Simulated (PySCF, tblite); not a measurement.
# C₄H₈GeN₂: geometry, infrared bands and NMR shifts

Wanted: the infrared bands and NMR shifts of C₄H₈GeN₂ (`C[N]([GeH3])/C=C\C#N`), by calculation.

The runs use tblite 0.8.0 and PySCF 2.14.0, with density-fitted response routines of our own; the level of theory stands in each step. All values are computed, except where a source is named. Atoms are numbered from 0 throughout.

## (1) Starting geometry

15 atoms, charge 0, multiplicity 1; geometry from: force field or distance geometry start.

Bonds of the start (Å): C0–N1 1.47, N1–Ge2 1.87, N1–C3 1.43, C3–C4 1.31, C4–C5 1.44, C5–N6 1.16, C0–H7 1.12, C0–H8 1.11, C0–H9 1.11, Ge2–H10 1.54, Ge2–H11 1.55, Ge2–H12 1.56, C3–H13 1.06, C4–H14 1.09.

## (2) Optimising the geometry with GFN2-xTB

Job settings and geometry (Å):

```
{"job": {"kind": "relax", "xc": "GFN2-xTB", "basis": "xTB"}, "charge": 0, "multiplicity": 1}
C     -0.137800     1.623200     0.351000
N     -0.382900     0.284500    -0.192600
Ge    -1.840000    -0.717400     0.424900
C      0.533600    -0.230800    -1.166800
C      1.680600    -0.757700    -0.815400
C      2.090300    -0.834400     0.563000
N      2.422300    -0.898600     1.670000
H     -0.347600     2.343900    -0.483800
H      0.950400     1.716000     0.533100
H     -0.775000     1.859500     1.227500
H     -1.502700    -2.217600     0.293400
H     -2.226700    -0.410800     1.890600
H     -3.047600    -0.437100    -0.517000
H      0.252000    -0.191100    -2.191300
H      2.326800    -1.123700    -1.608500
```

The run is started by

```console
> OMP_NUM_THREADS=1 python probes_run.py task.json out
```

This one command runs all jobs of the session in turn.

Log:

```text
step      E/eV     max force
  0    -552.97618    2.482
  1    -553.09569    2.609
  2    -553.12272    3.470
  3    -553.21358    0.982
  4    -553.24538    0.530
  5    -553.26134    0.294
  6    -553.26714    0.242
  7    -553.27421    0.293
  8    -553.28162    0.384
  9    -553.28801    0.261
 10    -553.29269    0.204
 11    -553.29640    0.169
 12    -553.29941    0.212
 13    -553.30173    0.160
 14    -553.30338    0.132
 15    -553.30471    0.129
 16    -553.30617    0.148
 17    -553.30785    0.160
 18    -553.30946    0.117
 19    -553.31092    0.109
 20    -553.31264    0.129
 21    -553.31517    0.150
 22    -553.31890    0.185
 23    -553.32379    0.214
 24    -553.32957    0.219
 25    -553.33647    0.239
 26    -553.34529    0.274
 27    -553.35637    0.271
 28    -553.36678    0.343
 29    -553.37422    0.346
 30    -553.37717    0.408
 31    -553.38797    0.249
 32    -553.39915    0.207
 33    -553.41570    0.269
 34    -553.42778    0.318
 35    -553.43806    0.343
 36    -553.45070    0.371
 37    -553.47345    0.360
 38    -553.49185    0.386
 39    -553.50552    0.354
 40    -553.51907    0.402
 41    -553.52997    0.684
 42    -553.54457    0.384
 43    -553.56052    0.322
 44    -553.58262    0.392
 45    -553.60331    0.442
 46    -553.62586    0.963
 47    -553.64025    0.647
 48    -553.65230    1.184
 49    -553.68169    1.967
 50    -553.71238    1.281
 51    -553.74971    0.438
 52    -553.77721    0.502
 53    -553.79643    0.667
 54    -553.79582    1.702
 55    -553.81659    0.240
 56    -553.82269    0.230
 57    -553.84010    0.299
 58    -553.84791    0.429
 59    -553.85938    0.317
 60    -553.86721    0.173
 61    -553.87113    0.200
 62    -553.87510    0.166
 63    -553.87817    0.307
 64    -553.88034    0.233
 65    -553.88250    0.118
 66    -553.88481    0.166
 67    -553.88660    0.172
 68    -553.88878    0.143
 69    -553.89069    0.129
 70    -553.89223    0.125
 71    -553.89337    0.111
 72    -553.89432    0.138
 73    -553.89519    0.124
 74    -553.89604    0.142
 75    -553.89684    0.083
 76    -553.89754    0.068
 77    -553.89811    0.060
 78    -553.89858    0.054
 79    -553.89900    0.071
 80    -553.89937    0.053
 81    -553.89966    0.042
 82    -553.89990    0.033
 83    -553.90010    0.034
 84    -553.90029    0.041
 85    -553.90050    0.046
 86    -553.90079    0.050
 87    -553.90120    0.069
 88    -553.90164    0.088
 89    -553.90200    0.086
 90    -553.90229    0.069
 91    -553.90266    0.048
 92    -553.90323    0.059
 93    -553.90398    0.064
 94    -553.90465    0.054
 95    -553.90514    0.057
 96    -553.90558    0.060
 97    -553.90609    0.050
 98    -553.90684    0.065
 99    -553.90748    0.069
100    -553.90786    0.064
101    -553.90819    0.070
102    -553.90846    0.082
103    -553.90869    0.065
104    -553.90890    0.042
105    -553.90912    0.040
106    -553.90940    0.079
107    -553.90972    0.101
108    -553.91001    0.090
109    -553.91038    0.056
110    -553.91071    0.037
111    -553.91098    0.028
112    -553.91115    0.026
113    -553.91129    0.032
114    -553.91144    0.034
115    -553.91161    0.035
116    -553.91179    0.035
117    -553.91197    0.038
118    -553.91210    0.030
119    -553.91224    0.033
120    -553.91235    0.026
121    -553.91244    0.029
122    -553.91254    0.035
123    -553.91267    0.031
124    -553.91284    0.051
125    -553.91305    0.060
126    -553.91330    0.051
127    -553.91352    0.037
128    -553.91369    0.059
129    -553.91381    0.049
130    -553.91392    0.069
131    -553.91402    0.025
132    -553.91413    0.025
133    -553.91423    0.024
134    -553.91436    0.024
135    -553.91457    0.037
136    -553.91501    0.062
137    -553.91586    0.089
138    -553.91709    0.098
139    -553.91854    0.119
140    -553.91981    0.089
141    -553.91986    0.108
142    -553.92125    0.070
143    -553.92183    0.047
144    -553.92247    0.057
145    -553.92286    0.038
146    -553.92316    0.046
147    -553.92351    0.028
148    -553.92387    0.038
149    -553.92410    0.039
150    -553.92420    0.031
151    -553.92433    0.026
152    -553.92442    0.032
153    -553.92452    0.031
154    -553.92463    0.034
155    -553.92476    0.034
156    -553.92489    0.034
157    -553.92496    0.039
158    -553.92512    0.033
159    -553.92519    0.032
160    -553.92526    0.020
161    -553.92532    0.020
162    -553.92534    0.011
163    -553.92535    0.006
```

Relaxation path: (not every step is listed)

```
step  energy from step 0 (eV)  largest force (eV/Å)
   0                   0.0000                2.4817
   1                  -0.1195                2.6087
   2                  -0.1465                3.4700
   3                  -0.2374                0.9816
   4                  -0.2692                0.5298
   5                  -0.2852                0.2941
   6                  -0.2910                0.2423
   7                  -0.2980                0.2925
   8                  -0.3054                0.3843
  23                  -0.3476                0.2136
  38                  -0.5157                0.3856
  53                  -0.8202                0.6671
  68                  -0.9126                0.1433
  83                  -0.9239                0.0336
  98                  -0.9307                0.0649
 113                  -0.9351                0.0321
 128                  -0.9375                0.0588
 143                  -0.9457                0.0465
 158                  -0.9489                0.0328
 159                  -0.9490                0.0321
 160                  -0.9491                0.0200
 161                  -0.9491                0.0200
 162                  -0.9492                0.0108
 163                  -0.9492                0.0059
```

Distances of close pairs at the start and the end, largest changes first:

```
   bond  before (Å)  after (Å)  change (Å)
  N1–C3       1.433      1.358      -0.076
Ge2–H12       1.557      1.499      -0.058
Ge2–H10       1.543      1.493      -0.050
Ge2–H11       1.547      1.500      -0.047
  C4–C5       1.440      1.397      -0.043
  C3–C4       1.310      1.348      +0.038
 N1–Ge2       1.873      1.839      -0.034
  C0–H7       1.123      1.092      -0.031
```

The end geometry stands in the next job.

## (3) Vibrational analysis with GFN2-xTB

Job settings and geometry (Å):

```
{"job": {"kind": "ir", "xc": "GFN2-xTB", "basis": "xTB"}, "charge": 0, "multiplicity": 1}
C     -0.017603     1.122359     0.705119
N     -0.458336    -0.068649     0.008261
Ge    -2.253140    -0.467970     0.031831
C      0.462383    -0.849137    -0.613253
C      1.798680    -0.691018    -0.699207
C      2.582464     0.332166    -0.160171
N      3.295262     1.137692     0.250479
H      0.484054     1.812216     0.023462
H      0.676429     0.871011     1.509778
H     -0.887837     1.622135     1.134788
H     -2.418052    -1.723434    -0.760069
H     -2.671970    -0.635229     1.461959
H     -2.988010     0.692489    -0.568163
H      0.024744    -1.715189    -1.099784
H      2.366518    -1.431451    -1.246942
```

Log:

```text
mode    cm-1     km/mol
  1      20.6      0.77
  2      89.9      4.61
  3     135.6      7.18
  4     173.3      7.41
  5     193.5      1.56
  6     200.1      6.45
  7     282.1      1.66
  8     343.5      7.10
  9     352.0      0.68
 10     526.8     34.17
 11     534.1     42.58
 12     542.3     68.17
 13     570.1     94.32
 14     724.6     32.00
 15     753.3    301.80
 16     779.8     70.44
 17     788.4    127.77
 18     840.2    175.00
 19     888.8      0.01
 20     953.5     63.70
 21    1021.2     45.60
 22    1093.1      0.59
 23    1156.3     23.14
 24    1187.1     34.94
 25    1325.8     54.96
 26    1391.2     57.93
 27    1420.1      6.64
 28    1462.0      4.41
 29    1485.6      6.78
 30    1653.9    576.85
 31    1964.8    118.05
 32    2025.6    454.65
 33    2076.4    386.79
 34    2346.0    339.30
 35    2968.5     20.48
 36    2974.0     22.73
 37    2984.8     13.01
 38    3008.1     38.73
 39    3058.7     16.62
```

Which atoms move in the most intense modes:

```
cm⁻¹  km/mol                         atoms
 753   301.8  H10 38 %, H12 24 %, H11 22 %
 788   127.8  H10 60 %, H11 19 %, H12 19 %
 840   175.0            H11 48 %, H12 47 %
1654   576.9              C3 54 %, C4 38 %
1965   118.0  H11 42 %, H12 36 %, H10 21 %
2026   454.6            H12 51 %, H11 47 %
2076   386.8            H10 77 %, H12 12 %
2346   339.3              C5 61 %, N6 38 %
```

## (4) NMR shieldings: PBE0/pcSseg-1

Settings changed since step 3:

```diff
@@ -1,2 +1,2 @@
-{"job": {"kind": "ir", "xc": "GFN2-xTB", "basis": "xTB"}, "charge": 0, "multiplicity": 1}
+{"job": {"kind": "nmr", "xc": "PBE0", "basis": "pcSseg-1"}, "charge": 0, "multiplicity": 1}
 C     -0.017603     1.122359     0.705119
```

Level: GIAO PBE0/pcSseg-1 NMR shielding, non-relativistic, gas phase.

Log:

```text
coarse grid: 58152 points
cycle   1  E = -2342.7834892025  dE =  2.809e-01  |g| = 9.442e-01  |ddm| = 3.713e+00
cycle   2  E = -2342.6456349985  dE =  1.379e-01  |g| = 1.192e+00  |ddm| = 1.529e+00
cycle   3  E = -2342.8395633137  dE = -1.939e-01  |g| = 4.075e-01  |ddm| = 1.187e+00
cycle   4  E = -2342.8745641554  dE = -3.500e-02  |g| = 7.999e-02  |ddm| = 3.174e-01
cycle   5  E = -2342.8755100292  dE = -9.459e-04  |g| = 1.929e-02  |ddm| = 6.814e-02
cycle   6  E = -2342.8755872343  dE = -7.721e-05  |g| = 7.955e-03  |ddm| = 2.129e-02
cycle   7  E = -2342.8756013120  dE = -1.408e-05  |g| = 2.597e-03  |ddm| = 7.986e-03
cycle   8  E = -2342.8756026747  dE = -1.363e-06  |g| = 6.293e-04  |ddm| = 2.103e-03
final grid: 122832 points
cycle   9  E = -2342.8755730063  dE =  1.039e-07  |g| = 1.013e-03  |ddm| = 1.763e-03
cycle  10  E = -2342.8755724408  dE =  5.655e-07  |g| = 1.910e-03  |ddm| = 2.107e-03
cycle  11  E = -2342.8755732086  dE = -7.678e-07  |g| = 2.937e-04  |ddm| = 1.453e-03
cycle  12  E = -2342.8755732269  dE = -1.826e-08  |g| = 3.070e-05  |ddm| = 2.053e-04
cycle  13  E = -2342.8755732271  dE = -1.610e-10  |g| = 1.193e-05  |ddm| = 3.233e-05
converged SCF energy = -2342.8755732271

GIAO shielding tensors (ppm)
atom      isotropic    diamagn.    paramagn.     s11        s22        s33       span
  0 C      148.284     248.578    -100.295    128.551    139.786    176.515     47.963
  1 N      174.113     335.424    -161.312     95.588    211.654    215.097    119.509
  2 Ge    1436.879    2756.827   -1319.948   1308.938   1362.814   1638.884    329.945
  3 C       29.371     250.976    -221.605    -85.468     45.178    128.403    213.871
  4 C      118.443     255.089    -136.646     48.901    140.751    165.677    116.776
  5 C       61.146     259.296    -198.150    -55.173    -48.381    286.992    342.165
  6 N      -45.033     340.756    -385.789   -219.467   -144.307    228.674    448.141
  7 H       27.731      32.577      -4.846     23.197     26.283     33.712     10.515
  8 H       27.780      32.576      -4.796     23.333     26.252     33.756     10.423
  9 H       29.061      31.778      -2.716     23.633     29.172     34.378     10.745
 10 H       27.274      29.437      -2.164     20.632     23.199     37.991     17.359
 11 H       27.014      29.257      -2.242     20.078     22.794     38.171     18.093
 12 H       27.035      29.270      -2.235     20.101     22.822     38.181     18.081
 13 H       25.521      31.967      -6.446     21.183     24.575     30.803      9.620
 14 H       27.626      27.748      -0.122     23.302     28.564     31.013      7.710
```

Run time: 1.7 min. Hardware: 1 thread of Intel Xeon at 2.50GHz, shared host; peak memory 0.97 GiB.

The references, computed at this level on geometries of the same kind, shield at (ppm): ¹H TMS 31.72, ¹³C TMS 186.9, ¹⁵N NH3 267.7, ⁷³Ge GeMe4 1331. Their shielding less the atom's gives the shift. The references are single molecules in the gas phase, so shifts against H2O, NH3, PH3, H3PO4 or CFCl3 are not on the usual liquid scales and can be off by tens of ppm. Atoms listed in one row are averaged.

```
        atoms                                                  environment  σ (ppm)  δ (ppm)
           C3                               alkene carbon bearing nitrogen     29.4    157.6
           C5                                               nitrile carbon     61.1    125.8
           C4                β carbon of an enol-ether or enamine type C=C    118.4     68.5
           C0                                    methyl carbon bonded to N    148.3     38.6
          H13                hydrogen on an alkene carbon bearing nitrogen    25.52     6.20
H10, H11, H12                          hydrogen on a germanium bonded to N    27.11     4.61
          H14  hydrogen on a β carbon of an enol-ether or enamine type C=C    27.63     4.09
   H7, H8, H9                      hydrogen on a methyl carbon bonded to N    28.19     3.53
           N6                                             nitrile nitrogen    -45.0    312.8
           N1                                             enamine nitrogen    174.1     93.6
          Ge2                                   germanium bonded to N, 3 H     1437     -106
```

Charges from the same density, by scheme (e):

```
atoms  Mulliken    IAO  Hirshfeld  ESP fit
   C0     -0.06  -0.31      -0.06    -0.36
   N1     -0.87  -0.38      -0.13    -0.11
  Ge2      0.46   0.64       0.38     0.33
   C3      0.24   0.01       0.02     0.07
   C4     -0.24  -0.33      -0.10    -0.67
   C5      0.06   0.13       0.06     0.59
   N6     -0.28  -0.29      -0.25    -0.57
```

Mayer bond orders: C0–N1 0.92, N1–Ge2 0.74, N1–C3 1.15, C3–C4 1.67, C4–C5 1.09, C5–N6 2.98.

Orbitals, density, ELF and potential are computed afterwards from the orbital file.

Frontier orbitals at PBE0/pcSseg-1, with the share of their density that lies nearest to each atom:

```
orbital  energy (eV)                                   lies on
   HOMO        -6.33                 C4 29 %; N1 27 %; N6 18 %
   LUMO        -0.42  C3 32 %; N6 15 %; C4, C5 about 13 % each
```

ELF in a plane through or near 11 of the atoms.

Ten even steps from ' ' (0.00) to '@' (1.00):
```
                                                        
                                                        
                                                        
                            ::####::                    
        ..::::..            ##@@@@%%                    
      --##%%%%**::    ..----@@@@@@%%                    
    ..**%%@@@@##==    --**::##@@@@++                    
    ::##@@%%==****--  --**..::**--    ......            
    ..++##**--%%##**::  ::++%%**--....::==--..          
      --++**%%::--**==    ++--==%%..--==..--..          
      ..--++##--::%%++----**====%%..##==::::..          
        ::--==++%%++::%%++==##++++..++++..::..          
              ::**::..%%----++..  ==**%%@@##::          
            ::%%@@@@**==++@@@@++  **@@@@@@@@**          
            **@@@@@@**  ++@@@@%%  ++@@@@@@@@##          
            ==@@@@@@==  ::@@@@##  ..@@@@@@%%::          
              --**==      ++##..    --**++..            
                                                        
                                                        
                                                        
```
The map spans 11.9 Å across and 9.3 Å up, centred on the molecule. Atoms in the plane (x, y in Å): C0 (0.0, 1.3), N1 (0.5, 0.0), Ge2 (2.3, -0.3), C3 (-0.4, -1.1), C4 (-1.8, -1.0), C5 (-2.6, 0.1), N6 (-3.4, 1.0), H9 (0.8, 2.0), H10 (2.5, -1.8), H13 (0.1, -2.0), H14 (-2.3, -2.0).

log10 of the density (e/Å³) in the same plane.

Ten even steps from '0' (-4.0) to '9' (1.9):
```
0000000000000000000000000000
0000000000000000000000000000
0000000000011122210000000000
0000111111122333321000000000
0002233322233455442111000000
0023455443345667653222110000
0134566654456777654333221000
0134678765456776544444321000
0234678776555676655655432100
0134567786555687667865432100
0123456777666698779975432100
0012345667777776668865432100
0001234567777965556665432000
0000124567666765456765421000
0000124566555665445654321000
0000013455434554334443210000
0000012333323333223332110000
0000000122111221111111000000
0000000000000000000000000000
0000000000000000000000000000
```
The map spans 11.9 Å across and 9.3 Å up, centred on the molecule. Atoms in the plane (x, y in Å): C0 (0.0, 1.3), N1 (0.5, 0.0), Ge2 (2.3, -0.3), C3 (-0.4, -1.1), C4 (-1.8, -1.0), C5 (-2.6, 0.1), N6 (-3.4, 1.0), H9 (0.8, 2.0), H10 (2.5, -1.8), H13 (0.1, -2.0), H14 (-2.3, -2.0).

On the surface of density 0.002 e/bohr³ the electrostatic potential runs from -2.13 V near N6 to 1.70 V near H10.

## (5) Outcome

```
                                                              quantity                         value
                             strongest single infrared mode (GFN2-xTB)         1654 cm⁻¹, 577 km/mol
                                          zero-point energy (GFN2-xTB)                 66.2 kcal/mol
                                ¹³C shifts against TMS (PBE0/pcSseg-1)  157.6, 125.8, 68.5, 38.6 ppm
¹H shifts against TMS (PBE0/pcSseg-1, means over atoms taken as alike)    6.20, 4.61, 4.09, 3.53 ppm
                                ¹⁵N shifts against NH3 (PBE0/pcSseg-1)               312.8, 93.6 ppm
                             ⁷³Ge shifts against GeMe4 (PBE0/pcSseg-1)                      -106 ppm
                                 surface potential, least and greatest            -2.13 V and 1.70 V
```

**Reading.** Relaxing lowered the energy by 0.949 eV in 163 steps; the close pair that moved most is N1–C3, from 1.433 to 1.358 Å. All 39 modes are real, so the xTB geometry is a minimum. The strongest single mode, at 1654 cm⁻¹, moves mainly C3 and C4. GFN2-xTB is a fitted tight-binding method: band positions and strengths are rough. Its intensities can rank the bands wrongly. The most deshielded carbon is C3 (alkene carbon bearing nitrogen), at 157.6 ppm: an sp2 carbon further deshielded by the attached heteroatom. The most deshielded hydrogen is H13 (hydrogen on an alkene carbon bearing nitrogen), at 6.20 ppm: olefinic region. At PBE0/pcSseg-1: The largest span, 448 ppm, is at N6, where the paramagnetic term is -386 ppm. By nearest atom (PBE0/pcSseg-1), the HOMO sits on C4 29 %; N1 27 % and the LUMO on C3 32 %; N6 15 %. Spin-orbit coupling is left out, which matters for shieldings and couplings at and beside the heavy atoms.
